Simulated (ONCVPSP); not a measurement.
# An ONCV potential for copper, from input to tests

Do these settings give a usable potential? It is generated, then checked for transferability, scattering, ghosts and hardness.

Program: ONCVPSP 4.0.1.1 (patched build). Reference atom: PBEsol, scalar-relativistic, spherical and spin-unpolarised. All values are calculated.

### Step 1. Starting point

Typed settings, in words:

| Quantity | Value |
| --- | --- |
| element | copper (Cu, Z = 29) |
| type | optimised norm-conserving Vanderbilt (ONCV) |
| frozen core | [Ne] |
| valence charge | 19 |
| reference configuration | 3s2 3p6 3d10 4s1 |
| partial waves | 3s+4s: rc 1.15 bohr, ncon 4, nbas 7, qcut 13.5 1/bohr, 2 projectors; 3p: rc 0.80 bohr, ncon 4, nbas 7, qcut 11.1 1/bohr, 1 projector; 3d: rc 1.15 bohr, ncon 4, nbas 8, qcut 14.1 1/bohr, 1 projector |
| local potential | polynomial inside 0.70 bohr (lpopt 4, dvloc0 0 Ha) |
| core correction | Teter function, fcfact 5.75, rcfact 1.5 |

The nodes and maxima of the atom's own shells, from an earlier all-electron run, set the scale for the radii.

All-electron outer shells of the reference configuration (PBEsol, scalar-relativistic, ld1.x):

```tsv
shell	level (eV)	outermost node (bohr)	outermost maximum (bohr)
2p	-916.42	–	0.16
3s	-114.40	0.29	0.61
3p	-72.00	0.26	0.62
3d	-5.06	–	0.60
4s	-4.61	0.89	2.27
4p	-0.64	0.98	3.56
```

### Step 2. Generation

File Cu.dat:

```
# ATOM AND REFERENCE CONFIGURATION
# atsym  z   nc   nv     iexc    psfile
  Cu 29.00    3    4  -116133      upf
#
#   n    l    f
    1    0    2.00
    2    0    2.00
    2    1    6.00
    3    0    2.00
    3    1    6.00
    3    2   10.00
    4    0    1.00
#
# PSEUDOPOTENTIAL AND OPTIMIZATION
# lmax
    2
#
#   l,   rc,      ep,       ncon, nbas, qcut
    0    1.15    0.00    4    7   13.50
    1    0.80    0.00    4    7   11.10
    2    1.15    0.00    4    8   14.10
#
# LOCAL POTENTIAL
# lloc, lpopt,  rc(5),   dvloc0
    4    4    0.70    0.00
#
# VANDERBILT-KLEINMAN-BYLANDER PROJECTORs
# l, nproj, debl
    0    2    1.60
    1    1    2.80
    2    1    0.60
#
# MODEL CORE CHARGE
# icmod, fcfact, rcfact
    3    5.75    1.50
#
# LOG DERIVATIVE ANALYSIS
# epsh1, epsh2, depsh
   -6.00    5.00    0.04
#
# OUTPUT GRID
# rlmax, drl
    6.00    0.01
#
# TEST CONFIGURATIONS
# ncnf
    4
# nvcnf
#   n    l    f
    4
    3    0    2.00
    3    1    6.00
    3    2   10.00
    4    0    0.00
#
    4
    3    0    2.00
    3    1    6.00
    3    2    9.00
    4    0    0.00
#
    4
    3    0    2.00
    3    1    6.00
    3    2    8.00
    4    0    0.00
#
    4
    3    0    2.00
    3    1    5.00
    3    2   10.00
    4    0    1.00
#
```

Started as:

```console
$ oncvpsp.x < Cu.dat > Cu.out
```

The output, Cu.out (without the consistency checks and plot data):

```text
ONCVPSP  (Optimized Norm-Conservinng Vanderbilt PSeudopotential)
scalar-relativistic version 4.0.1.1, modified

#   n    l    f        energy (Ha)
    1    0    2.00    -3.2497347E+02
    2    0    2.00    -3.9007500E+01
    2    1    6.00    -3.3677990E+01
    3    0    2.00    -4.2042910E+00
    3    1    6.00    -2.6459231E+00
    3    2   10.00    -1.8594224E-01
    4    0    1.00    -1.6936025E-01

Reference configufation results
  iterations    41
  all-electron total energy (Ha)   -1.65349048D+03

Begin loop to  construct optimized pseudo wave functions
and semi-local pseudopoentials for all angular momenta

Calculating optimized projector #   1

 for l=   0

    Fraction of norm inside rc  0.932277
    Optimizing pswf for qcut=  13.50 a_B^-1,  ecut=  91.17 Ha
    Residual kinetic energy error=  7.81D-08 Ha

    Energy error per electron        Cutoff
         Ha          eV             Ha
         0.01000     0.27211       41.57
         0.00100     0.02721       54.69
         0.00010     0.00272       65.55
         0.00001     0.00027       74.29

Calculating optimized projector #   2

 for l=   0

    Fraction of norm inside rc  0.027896
    Optimizing pswf for qcut=  13.50 a_B^-1,  ecut=  91.17 Ha
    Residual kinetic energy error=  9.74D-09 Ha

    Energy error per electron        Cutoff
         Ha          eV             Ha
         0.01000     0.27211       23.13
         0.00100     0.02721       43.08
         0.00010     0.00272       56.96
         0.00001     0.00027       68.15

Calculating optimized projector #   1

 for l=   1

    Fraction of norm inside rc  0.626521
    Optimizing pswf for qcut=  11.10 a_B^-1,  ecut=  61.61 Ha
    Residual kinetic energy error=  5.77D-04 Ha

    Energy error per electron        Cutoff
         Ha          eV             Ha
         0.01000     0.27211       33.57
         0.00100     0.02721       43.53
         0.00010     0.00272      195.00
         0.00001     0.00027      238.22

Calculating optimized projector #   1

 for l=   2

    Fraction of norm inside rc  0.680730
    Optimizing pswf for qcut=  14.09 a_B^-1,  ecut=  99.20 Ha
    Residual kinetic energy error=  1.27D-05 Ha

    Energy error per electron        Cutoff
         Ha          eV             Ha
         0.01000     0.27211       64.83
         0.00100     0.02721       76.96
         0.00010     0.00272       86.88
         0.00001     0.00027      158.75

Construct Vanderbilt / Kleinmman-Bylander projectors

B matrix Hermiticity error, ll=   0
   1   2    4.2554E-04

  Orthonormal projector coefficients  1.9551E+01  3.4444E+00

Model core correction analysis
  based on d2Exc/dn_idn_j

d2excae - all-electron derivatives

   -4.240909D-02   -3.944669D-02   -2.751166D-02   -1.532318D-03
   -3.944685D-02   -3.792420D-02   -2.718616D-02   -1.868360D-03
   -2.751200D-02   -2.718637D-02   -2.463616D-02   -7.531538D-03
   -1.532249D-03   -1.868159D-03   -7.528075D-03   -3.748604D-02

d2excps - pseudofunction derivatives with no core correction

   -4.584433D-02   -4.140306D-02   -3.020674D-02   -1.786456D-03
   -4.140359D-02   -3.942091D-02   -3.001015D-02   -1.991679D-03
   -3.020713D-02   -3.001033D-02   -2.611393D-02   -7.598679D-03
   -1.786347D-03   -1.991480D-03   -7.595218D-03   -3.749862D-02

rms 2nd derivative error    1.846054E-03

rmatch, rhocmatch    0.3563   71.2227

Teter function model core charge with specified parameters

d2excps - pseudofunction derivatives with core correction

   -3.766238D-02   -3.635394D-02   -2.774623D-02   -1.372462D-03
   -3.635396D-02   -3.556555D-02   -2.790610D-02   -1.738309D-03
   -2.774639D-02   -2.790623D-02   -2.483618D-02   -7.476266D-03
   -1.372377D-03   -1.738100D-03   -7.472803D-03   -3.747798D-02

rms 2nd derivative error    1.741106E-03

Pseudoatom total energy -195.378721

Diagnostic tests using Vanderbilt-Kleinman-Bylander pseudopotentials
  1 or more projectors used as specified by nproj input data

   l    rcore       rmatch      e in        delta e   norm test  slope test

   0   1.1508592   1.1858018  -4.2042910   0.0000089   1.0002345   1.0002231
   0   1.1508592   1.1858018  -0.1693602   0.0000065   1.0000605   1.0000487

   1   0.8037914   0.8281963  -2.6459231  -0.0000921   0.9999923   1.0000544

   2   1.1508592   1.1858018  -0.1859422  -0.0000028   1.0000006   1.0000087

 Testing for bound ghosts
   n   l    E NL Schr. Eq   E Basis Diag.   E Cutoff

   1   0       -4.204282       -4.204271    143.33
   2   0       -0.169354        0.075567    143.33

   2   1       -2.646015       -2.641326    238.50

   3   2       -0.185945       -0.173527    194.80

 Testing for highly-localized positive-energy ghosts
       l    <radius>/rc     E Basis Diag.   E Cutoff

Test configuration 0

   n   l     f        eae           eps        diff
   1   0  2.0000 -324.97347039
   2   0  2.0000  -39.00749990
   2   1  6.0000  -33.67798976
   3   0  2.0000   -4.20429104   -4.20428214    8.90D-06
   3   1  6.0000   -2.64592314   -2.64601522   -9.21D-05
   3   2 10.0000   -0.18594224   -0.18594503   -2.79D-06
   4   0  1.0000   -0.16936025   -0.16935377    6.48D-06

    Total energies and differences
      AE_ref= -1.65349048D+03  AE_tst= -1.65349048D+03  dif=  0.00D+00
      PS_ref= -1.95378721D+02  PS_tst= -1.95378721D+02  dif=  2.56D-13
      PSP excitation error= -2.56D-13

Test configuration 1

   n   l     f        eae           eps        diff
   1   0  2.0000 -325.28907822
   2   0  2.0000  -39.31314948
   2   1  6.0000  -33.98450218
   3   0  2.0000   -4.51954537   -4.51892961    6.16D-04
   3   1  6.0000   -2.96243084   -2.96193309    4.98D-04
   3   2 10.0000   -0.50135177   -0.50133192    1.99D-05

    Total energies and differences
      AE_ref= -1.65349048D+03  AE_tst= -1.65319260D+03  dif=  2.98D-01
      PS_ref= -1.95378721D+02  PS_tst= -1.95080935D+02  dif=  2.98D-01
      PSP excitation error=  9.11D-05

Test configuration 2

   n   l     f        eae           eps        diff
   1   0  2.0000 -325.91458699
   2   0  2.0000  -39.95090070
   2   1  6.0000  -34.62084051
   3   0  2.0000   -5.14282741   -5.14363135   -8.04D-04
   3   1  6.0000   -3.58067272   -3.58149471   -8.22D-04
   3   2  9.0000   -1.08797326   -1.08839880   -4.26D-04

    Total energies and differences
      AE_ref= -1.65349048D+03  AE_tst= -1.65240935D+03  dif=  1.08D+00
      PS_ref= -1.95378721D+02  PS_tst= -1.94297425D+02  dif=  1.08D+00
      PSP excitation error= -1.62D-04

Test configuration 3

psatom: WARNING lschvkbb convergence error n,l,iter=   3   2   3
ea(ii),et,emin,emax -1.859450E-01 -2.045395E-01 -2.045395E-01 -2.045395E-01
run_config: WARNING for fully non-local PS atom, stg. 1
 WARNING no output for configuration 4

Test configuration 4

   n   l     f        eae           eps        diff
   1   0  2.0000 -325.71695235
   2   0  2.0000  -39.62705993
   2   1  6.0000  -34.31102913
   3   0  2.0000   -4.78457076   -4.78738472   -2.81D-03
   3   1  5.0000   -3.22137478   -3.22182117   -4.46D-04
   3   2 10.0000   -0.72403713   -0.72557600   -1.54D-03
   4   0  1.0000   -0.50284285   -0.50246602    3.77D-04

    Total energies and differences
      AE_ref= -1.65349048D+03  AE_tst= -1.65057252D+03  dif=  2.92D+00
      PS_ref= -1.95378721D+02  PS_tst= -1.92459685D+02  dif=  2.92D+00
      PSP excitation error= -1.08D-03
```

Wall time 4.1 s (1 thread of Neoverse-N1, shared host).

Partial waves on a coarse radial grid (AE all-electron, PS pseudo):

| r (bohr) | 3p AE | 3p PS | 3s AE | 3s PS |
| --- | --- | --- | --- | --- |
| 0.057 | -0.3872 | 0.0281 | 0.1413 | 0.1178 |
| 0.115 | -0.6506 | 0.1113 | -0.5326 | 0.2442 |
| 0.172 | -0.5386 | 0.2395 | -0.6973 | 0.3791 |
| 0.230 | -0.2054 | 0.4036 | -0.4402 | 0.5276 |
| 0.288 | 0.1908 | 0.5842 | -0.0010 | 0.6832 |
| 0.345 | 0.5486 | 0.7602 | 0.4386 | 0.8350 |
| 0.402 | 0.8346 | 0.9203 | 0.8038 | 0.9755 |
| 0.460 | 1.0417 | 1.0562 | 1.0712 | 1.0963 |
| 0.518 | 1.1694 | 1.1568 | 1.2344 | 1.1854 |
| 0.575 | 1.2306 | 1.2163 | 1.3096 | 1.2369 |
| 0.632 | 1.2426 | 1.2350 | 1.3200 | 1.2514 |
| 0.690 | 1.2178 | 1.2158 | 1.2828 | 1.2305 |
| 0.747 | 1.1685 | 1.1683 | 1.2154 | 1.1809 |
| 0.805 | 1.1021 | 1.1021 | 1.1279 | 1.1082 |
| 0.862 | 1.0277 | 1.0277 | 1.0327 | 1.0228 |
| 0.920 | 0.9477 | 0.9477 | 0.9328 | 0.9287 |
| 0.977 | 0.8684 | 0.8685 | 0.8364 | 0.8349 |
| 1.035 | 0.7896 | 0.7896 | 0.7428 | 0.7423 |
| 1.092 | 0.7155 | 0.7155 | 0.6570 | 0.6568 |
| 1.150 | 0.6445 | 0.6445 | 0.5768 | 0.5767 |
| 1.208 | 0.5785 | 0.5785 | 0.5043 | 0.5042 |
| 1.265 | 0.5187 | 0.5187 | 0.4403 | 0.4402 |
| 1.322 | 0.4640 | 0.4640 | 0.3834 | 0.3833 |
| 1.380 | 0.4134 | 0.4134 | 0.3321 | 0.3320 |
| 1.438 | 0.3677 | 0.3677 | 0.2870 | 0.2869 |
| 1.495 | 0.3271 | 0.3271 | 0.2481 | 0.2481 |

Densities times 4π (e/bohr³); a dash where the program caps the true core:

| r (bohr) | pseudo valence | true core | model core |
| --- | --- | --- | --- |
| 0.057 | 10.27 | – | 395 |
| 0.172 | 25.39 | – | 294.2 |
| 0.288 | 54.5 | 226.4 | 159 |
| 0.402 | 77.69 | 32.17 | 61.01 |
| 0.518 | 78 | 3.988 | 14.62 |
| 0.632 | 59.64 | 0.4952 | 1.844 |
| 0.747 | 37.95 | 0.06015 | 0.04658 |
| 0.862 | 22.37 | 0.007279 | 0.007431 |
| 0.977 | 13.18 | 0.000894 | 0.002893 |
| 1.092 | 7.969 | 0.000111 | 7.452e-05 |
| 1.208 | 4.928 | 1.364e-05 | 0.0003169 |
| 1.322 | 3.168 | 1.807e-06 | 4.417e-06 |
| 1.438 | 2.089 | 2.384e-07 | 4.039e-05 |

### Step 3. Transferability, from the output's test configurations

1 test gave no usable energy difference (3s2 3p6 3d8 4s0).

Energies count from the reference configuration 3s2 3p6 3d10 4s1; the error is all-electron less pseudo.

| valence configuration | charge | ΔE all-electron (eV) | error AE − PS (meV) |
| --- | --- | --- | --- |
| 3s2 3p6 3d10 4s0 | +1 | 8.106 | +2.5 |
| 3s2 3p6 3d9 4s0 | +2 | 29.419 | -4.4 |
| 3s2 3p5 3d10 4s1 | +1 | 79.402 | -29 |

### Step 4. Logarithmic derivatives

Taken from the files of the generation run. The phase is arctan(r·R′/R) of the radial function R, unwrapped, with energies in Ha. A pole is an energy at which the radial function vanishes at the test radius. The pseudo phase is shifted by a multiple of π to meet the all-electron one at the reference energy. Levels narrower than the energy grid can be missing from the poles. The last column is the largest difference on the grid between −0.5 and +0.5 Ha.

| channel | radius (bohr) | reference (Ha) | poles AE | poles PS | window around the reference with phases within 0.05 rad (Ha) | largest difference near zero (rad) |
| --- | --- | --- | --- | --- | --- | --- |
| s | 1.16 | -0.17 | -3.29 | -3.29 | the whole range | 0.000 |
| p | 0.81 | -2.65 | 3.30 | 3.12 | the whole range | 0.002 |
| d | 1.16 | -0.19 | 1.10 | 1.13 | below 3.1 | 0.002 |

Phases (rad) along the scan:

| E (Ha) | d AE | d PS | p AE | p PS |
| --- | --- | --- | --- | --- |
| -5.96 | 1.240 | 1.242 | 0.072 | 0.062 |
| -5.40 | 1.217 | 1.218 | -0.182 | -0.189 |
| -4.84 | 1.187 | 1.189 | -0.435 | -0.440 |
| -4.28 | 1.150 | 1.152 | -0.661 | -0.663 |
| -3.72 | 1.100 | 1.103 | -0.845 | -0.846 |
| -3.16 | 1.030 | 1.034 | -0.990 | -0.991 |
| -2.60 | 0.921 | 0.927 | -1.104 | -1.104 |
| -2.04 | 0.736 | 0.744 | -1.193 | -1.193 |
| -1.48 | 0.368 | 0.379 | -1.265 | -1.265 |
| -0.92 | -0.311 | -0.305 | -1.324 | -1.325 |
| -0.36 | -0.961 | -0.960 | -1.373 | -1.374 |
| 0.20 | -1.305 | -1.304 | -1.414 | -1.416 |
| 0.76 | -1.492 | -1.488 | -1.450 | -1.453 |
| 1.32 | -1.615 | -1.607 | -1.482 | -1.485 |
| 1.88 | -1.714 | -1.698 | -1.510 | -1.514 |
| 2.44 | -1.808 | -1.781 | -1.535 | -1.541 |
| 3.00 | -1.911 | -1.866 | -1.559 | -1.566 |
| 3.56 | -2.042 | -1.965 | -1.581 | -1.589 |
| 4.12 | -2.232 | -2.092 | -1.602 | -1.612 |
| 4.68 | -2.536 | -2.273 | -1.622 | -1.634 |

### Step 5. Plane-wave cutoff and ghosts

Read off the output, the cutoffs (Ha) at which the residual kinetic energy of the hardest occupied pseudo-wave falls to 1 and 0.1 mHa per electron: 77 Ha and 195 Ha.

The program's own ghost test: no bound ghost flagged; no localised positive-energy state flagged.

Cutoff (Ha) at which the first wave of each channel reaches a given error (Ha per electron):

| error | s | p | d |
| --- | --- | --- | --- |
| 1.0e-02 | 41.6 | 33.6 | 64.8 |
| 3.2e-03 | 48.4 | 38.2 | 71.3 |
| 1.0e-03 | 54.7 | 43.5 | 77.0 |
| 3.2e-04 | 60.4 | 107.2 | 82.1 |
| 1.0e-04 | 65.6 | 195.0 | 86.9 |
| 3.2e-05 | 70.2 | 220.0 | 91.7 |
| 1.0e-05 | 74.3 | 238.2 | 158.7 |

### Step 6. Results

```
                                                quantity                                            value
  cutoffs for 1 and 0.1 mHa per electron, occupied waves                                 77 Ha and 195 Ha
                                            bound ghosts                                       none found
                                          GHOST(+) flags                               none at low energy
                            largest test error (AE − PS)  -29 meV, for 3s2 3p5 3d10 4s1 (1 test unsolved)
largest phase difference near zero energy, channels read                                        0.002 rad
 rms error of d²Exc/dn², without and with the model core                                1.85 and 1.74 mHa
```

In words: By total energies transferability is fair where solved: the largest error is 29 meV on 79.4 eV, for 3s2 3p5 3d10 4s1. That test lies far up in energy; among those under 40 eV, nearer to bonding, the largest error is 4.4 meV. Of the tests 1 gave no usable energy difference, which is a warning in itself. The potential is very hard: the looser tolerance needs 77 Ha. The tighter tolerance needs 195 Ha, and converged work needs a cutoff nearer that. At the looser tolerance the 3d wave is the slowest; 3s needs 55 Ha. The program's ghost test flags no bound state. Near zero energy the phases of the channels with partial waves agree within 0.002 rad. All of this concerns the isolated atom, not yet a solid.
